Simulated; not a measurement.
**CaIr2: from a guess to a relaxed structure**

Aim: relax a trial structure of CaIr2 and see where it ends.

Method: DFT PBE, scalar-relativistic, plane waves, PAW.

### 1 The structure to begin with

It takes space group P-3m1 (No. 164, trigonal). The conventional cell has a = 3.367 Å, b = 3.367 Å, c = 4.619 Å, α = 90.00°, β = 90.00°, γ = 120.00°. Ca (site symmetry -3m) is surrounded by 6 Ir at 2.26 Å. Ir (site symmetry 3m) is surrounded by 3 Ca at 2.26 Å.

Coordinates:

```cif
data_structure
_symmetry_space_group_name_H-M 'P-3m1'
_symmetry_Int_Tables_number 164
_cell_length_a 3.3671
_cell_length_b 3.3671
_cell_length_c 4.6194
_cell_angle_alpha 90.000
_cell_angle_beta 90.000
_cell_angle_gamma 120.000
_cell_volume 45.35
loop_
_atom_site_label
_atom_site_type_symbol
_atom_site_symmetry_multiplicity
_atom_site_Wyckoff_symbol
_atom_site_fract_x
_atom_site_fract_y
_atom_site_fract_z
_atom_site_occupancy
Ca1 Ca 1 a 0.00000 0.00000 0.00000 1
Ir1 Ir 2 d 0.33333 0.66667 0.25000 1
```

The cell is invented: species swapped into a database cell of NiTe2 (P-3m1, No. 164), with Ca on the Ni sites and Ir on the Te sites. The dimensions are guesses.

### 2 A first look at the guess

input.yaml reads:

```yaml
crystal:
  lattice:
    - [3.36708442, 0.0, 0.0]
    - [-1.68354221, 2.91598064, 0.0]
    - [0.0, 0.0, 4.61938728]
  atoms:
    - { symbol: Ca, position: [0.0, 0.0, 0.0] }
    - { symbol: Ir, position: [0.33333333, 0.66666667, 0.25] }
    - { symbol: Ir, position: [0.66666667, 0.33333333, 0.75] }
basis:
  ecutwfc: 420
kpoints:
  mp_grid: { grid: [6, 6, 4] }
hamiltonian:
  xc: pbe
scf:
  occupations: { method: gaussian, width: 0.1 }
  lower_state_search: "off"
output:
  forces: true
  stress: true
  eigenvalues: true
```

The run is started by

```bash
$ dft run input.yaml --threads 1 --pin off --max-ram 2560MiB --backend cpu --events-out ev --progress --plain --runs-dir out
```

What it wrote, shortened:

```text
Warning: RAYON_NUM_THREADS=1 ignored (pool sized by the plan → 1); use --threads N
[...]
Pseudopotentials: kind: paw
Pseudopotential: Ca, paw, valence charge 10, recommended cutoff 420 eV (normal), Ca.paw
Pseudopotential: Ir, paw, valence charge 17, recommended cutoff 420 eV (normal), Ir.paw
Functional definition: PBE
[...]
Crystal: 3 atoms, lattice volume = 45.355 Å³
Basis set: ecut = 420 eV, 915 PW (Γ), exchange–correlation on 48×48×64 points (8 copies of the dense FFT grid, shifted against one another)
Bands: 27, of which v1, the nominal top of the filled ones, is band 22 counted from 1 (21 counted from 0)
Symmetry: 12 space group operations
Space group: P-3m1 (ITA 164), of the structure as read, at distance tolerance 3.6e-5 Å
[...]
SCF iter   7: F=-25677.749017 eV  HF=-25677.749017 eV  |F-HF|=5.96e-9  |Δ(HF+E_count)|=   9.33e-8  Δρ=8.91e-6  dr2=3.97e-8  ethr=2.27e-10  ⟨swp⟩=7.2  Hψ=2612  notcnv=0
[...]
SCF converged after 7 iterations
Free energy (F): -25677.749017 eV
[...]
E sigma→0 (E₀):  -25677.737707 eV
Entropy (-TS):   -0.022622 eV (-7.541 meV/atom)
Fermi energy:    19.808117 eV
[...]
--- Forces (eV/Å), atoms counted from 1 ---
  atom   1  Ca    -0.00000000    -0.00000000     0.00000000
  atom   2  Ir     0.00000000    -0.00000000     8.29939093
  atom   3  Ir    -0.00000000     0.00000000    -8.29939093
[...]
--- Stress (GPa, compression-positive) ---
       81.104164      -0.000000       0.000000
       -0.000000      81.104164      -0.000000
        0.000000      -0.000000      31.725946
  P = ⅓ Tr σ = 64.6448 GPa (646.448 kbar)
--- Band table (eV; the first three rows and the last of 24) ---
[... band rows left out ...]
[...]
```

It took 1.4 s on 1 thread of Arm Neoverse V2, shared host; peak memory 0.3 GiB.

The probe gives pressure 64.6 GPa, largest force 8.30 eV/Å, gap on this mesh none (metal). A cheap, loose relaxation comes first.

(Part 1 of 3 ends here.)
